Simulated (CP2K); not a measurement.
**PM6 run of C3H10Si (trimethylsilane)**

Aim: the energy change on altering one bond length of C3H10Si (trimethylsilane) at PM6, from 2 runs. 

The calculation is run with CP2K 2026.2.

3 further runs of the same task are left out: 2 that didn't finish, 1 set aside as unsound or not needed.

## Step 1: The structure to begin with

C3H10Si: 14 atoms, total charge 0, spin state singlet. SMILES: `C[SiH](C)C`. The coordinates come from a PBE0-D4/def2-TZVP relaxation.

Bond lengths: C1–Si2 1.874 Å, Si2–C3 1.874 Å, Si2–C4 1.874 Å, C1–H5 1.093 Å, C1–H6 1.093 Å, C1–H7 1.094 Å, Si2–H8 1.494 Å, C3–H9 1.094 Å, C3–H10 1.093 Å, C3–H11 1.093 Å, C4–H12 1.093 Å, C4–H13 1.094 Å, C4–H14 1.093 Å. Some angles: C1–Si2–C3 110.3°, C1–Si2–C4 110.3°, C3–Si2–C4 110.3°, C1–Si2–H8 108.6°, C3–Si2–H8 108.6°, C4–Si2–H8 108.6°, Si2–C1–H5 111.2°, Si2–C1–H6 111.1°, Si2–C1–H7 110.9°, Si2–C3–H9 110.9°.

## Step 2: The energy at PM6

Contents of job.inp:

```
&GLOBAL
    PROJECT_NAME job
    RUN_TYPE ENERGY
    PRINT_LEVEL MEDIUM
&END GLOBAL

&FORCE_EVAL
    METHOD QUICKSTEP
    &DFT
        CHARGE 0
        MULTIPLICITY 1
        &QS
            METHOD PM6
            EPS_DEFAULT 1.0E-10
            &SE
                &COULOMB
                    CUTOFF [angstrom] 50
                    RC_RANGE [angstrom] 0
                &END COULOMB
                &EXCHANGE
                    CUTOFF [angstrom] 50
                    RC_RANGE [angstrom] 0
                &END EXCHANGE
            &END SE
        &END QS
        &POISSON
            PERIODIC NONE
            POISSON_SOLVER ANALYTIC
        &END POISSON
        &SCF
            SCF_GUESS ATOMIC
            EPS_SCF 1.0E-07
            MAX_SCF 150
            &DIAGONALIZATION
                ALGORITHM STANDARD
            &END DIAGONALIZATION
            &MIXING
                METHOD DIRECT_P_MIXING
                ALPHA 0.4
            &END MIXING
        &END SCF
        &PRINT
            &MOMENTS
                PERIODIC F
                REFERENCE COM
                MAX_MOMENT 1
            &END MOMENTS
            &MO ON
                ENERGIES T
                OCCUPATION_NUMBERS T
                NDIGITS 6
                &EACH
                    QS_SCF 0
                &END EACH
                ADD_LAST NUMERIC
            &END MO
            &HIRSHFELD OFF
            &END HIRSHFELD
        &END PRINT
    &END DFT
    &SUBSYS
        &CELL
            ABC [angstrom] 15.9 16.5 15.7
            PERIODIC NONE
        &END CELL
        &COORD
            SCALED T
            C    0.43539308   0.57513939   0.43209873
            Si   0.47426101   0.50864242   0.52046178
            C    0.57351887   0.55098788   0.56688854
            C    0.49234277   0.40306061   0.48055732
            H    0.37682075   0.55178182   0.40518790
            H    0.42350000   0.63672121   0.45472930
            H    0.48163208   0.57869697   0.38066561
            H    0.40880818   0.50593333   0.58871019
            H    0.62317925   0.55398182   0.51879936
            H    0.59631132   0.51337576   0.61933439
            H    0.56360692   0.61220000   0.59150637
            H    0.43463836   0.37716364   0.45430255
            H    0.54002830   0.40241818   0.43035987
            H    0.51392767   0.36327879   0.53174204
        &END COORD
    &END SUBSYS
&END FORCE_EVAL
```

On the command line:

```
$ OMP_NUM_THREADS=1 cp2k.psmp -i job.inp > job.out 2>&1
```

What it wrote:

```text
CP2K| version string:                                       CP2K version 2026.2
[...]
 GLOBAL| Method name                                                        CP2K
[...]
 GLOBAL| Run type                                                         ENERGY
[...]
                             - Atoms:                                         14
[...]
                             - Spherical basis functions:                     31
[...]
 Number of electrons:                                                         26
[...]
     1 P_Mix/Diag. 0.40E+00    0.0     0.77129437       -13.4992609620 -1.35E+01
[...]
    19 DIIS/Diag.  0.45E-07    0.0     0.00000006       -21.2304435044  7.11E-15
  *** SCF run converged in    19 steps ***
  Core-core repulsion energy [eV]:                           1607.07432486491916
  Core Hamiltonian energy [eV]:                              -919.42340249117001
  Two-electron integral energy [eV]:                        -2530.72134003121664
  Electronic energy [eV]:                                   -2184.78407250677856
  Total energy [eV]:                                         -577.70974764185917
  Atomic reference energy [eV]:                               576.02785974584856
  Heat of formation [kcal/mol]:                               -38.78525934679431
[...]
 SE_DIPOLE| Moment [Debye]         -0.34150316      -0.01404805       0.35099733
 SE_DIPOLE| Derivative [a.u.]       0.00000000       0.00000000       0.00000000
 ENERGY| Total FORCE_EVAL ( QS ) energy [hartree]            -21.230443504352174
[...]
```

Wall time 0.26 s (1 thread of Arm Neoverse V1, shared host).

## Step 3: The distorted shape at the same level

Contents of run.inp:

```
&GLOBAL
  PROJECT_NAME run
  RUN_TYPE ENERGY
  PRINT_LEVEL MEDIUM
&END GLOBAL

&FORCE_EVAL
  METHOD QUICKSTEP
  &DFT
    CHARGE 0
    MULTIPLICITY 1
    # Quickstep
    &QS
      METHOD PM6
      EPS_DEFAULT 1.0E-10
      &SE
        &COULOMB
          CUTOFF [angstrom] 50
          RC_RANGE [angstrom] 0
        &END COULOMB
        &EXCHANGE
          CUTOFF [angstrom] 50
          RC_RANGE [angstrom] 0
        &END EXCHANGE
      &END SE
    &END QS
    # no periodic images
    &POISSON
      PERIODIC NONE
      POISSON_SOLVER ANALYTIC
    &END POISSON
    # SCF settings
    &SCF
      SCF_GUESS ATOMIC
      EPS_SCF 1.0E-07
      MAX_SCF 150
      &DIAGONALIZATION
        ALGORITHM STANDARD
      &END DIAGONALIZATION
      &MIXING
        METHOD DIRECT_P_MIXING
        ALPHA 0.4
      &END MIXING
    &END SCF
    &PRINT
      &MOMENTS
        PERIODIC F
        REFERENCE COM
        MAX_MOMENT 1
      &END MOMENTS
      &MO ON
        ENERGIES T
        OCCUPATION_NUMBERS T
        NDIGITS 6
        &EACH
          QS_SCF 0
        &END EACH
        ADD_LAST NUMERIC
      &END MO
      &HIRSHFELD OFF
      &END HIRSHFELD
    &END PRINT
  &END DFT
  &SUBSYS
    # vacuum box
    &CELL
      ABC [angstrom] 16 16.7 16
      PERIODIC NONE
    &END CELL
    &COORD
      SCALED T
      C    0.43290041   0.57916638   0.42686981
      Si   0.47731834   0.50361207   0.52658019
      C    0.57595584   0.54545039   0.57213644
      C    0.49528709   0.39929470   0.48742394
      H    0.37469416   0.55608853   0.40046356
      H    0.42108166   0.64001069   0.44907606
      H    0.47885041   0.58268135   0.37640106
      H    0.41227459   0.50093542   0.59354894
      H    0.62530584   0.54840847   0.52494894
      H    0.59860584   0.50828871   0.62359894
      H    0.56610584   0.60592943   0.59629269
      H    0.43794334   0.37370787   0.46166144
      H    0.54267459   0.39865997   0.43816769
      H    0.51673709   0.35998931   0.53764894
    &END COORD
  &END SUBSYS
&END FORCE_EVAL
```

On the command line:

```
$ OMP_NUM_THREADS=1 cp2k.psmp -i run.inp > run.out 2>&1
```

What it wrote:

```text
CP2K| version string:                                       CP2K version 2026.2
[...]
 GLOBAL| Method name                                                        CP2K
[...]
 GLOBAL| Run type                                                         ENERGY
[...]
                             - Atoms:                                         14
[...]
                             - Spherical basis functions:                     31
[...]
 Number of electrons:                                                         26
[...]
     1 P_Mix/Diag. 0.40E+00    0.0     0.76898502       -13.5786474650 -1.36E+01
[...]
    19 DIIS/Diag.  0.38E-07    0.0     0.00000008       -21.2077087650 -1.63E-13
  *** SCF run converged in    19 steps ***
  Core-core repulsion energy [eV]:                           1570.14334045702321
  Core Hamiltonian energy [eV]:                              -915.59518732026152
  Two-electron integral energy [eV]:                        -2463.27851411841675
  Electronic energy [eV]:                                   -2147.23444437946955
  Total energy [eV]:                                         -577.09110392244679
  Atomic reference energy [eV]:                               576.02785974584856
  Heat of formation [kcal/mol]:                               -24.51899513406691
[...]
 SE_DIPOLE| Moment [Debye]         -0.62778760       0.46155804      -0.23285878
 SE_DIPOLE| Derivative [a.u.]       0.00000000       0.00000000       0.00000000
 ENERGY| Total FORCE_EVAL ( QS ) energy [hartree]            -21.207708764999204
[...]
```

It took 0.26 s on 1 thread of Arm Neoverse V1, shared host.

## Step 4: Results

Level: PM6.

```
                                                          quantity           value
                                         first shape: total energy    -21.23044 Eh
                                        first shape: dipole moment          0.49 D
                                          first shape: HOMO energy       -10.26 eV
                                    first shape: heat of formation  -38.8 kcal/mol
                                     distorted shape: total energy    -21.20771 Eh
                                    distorted shape: dipole moment          0.81 D
                                      distorted shape: HOMO energy        -9.71 eV
                                distorted shape: heat of formation  -24.5 kcal/mol
energy change with the C1–Si2 bond stretched from 1.874 to 2.155 Å        0.619 eV
```

In words: With the C1–Si2 bond stretched from 1.874 to 2.155 Å the energy rises by 0.62 eV (14.3 kcal/mol). The first shape isn't relaxed at this level, so the change isn't measured from a minimum.
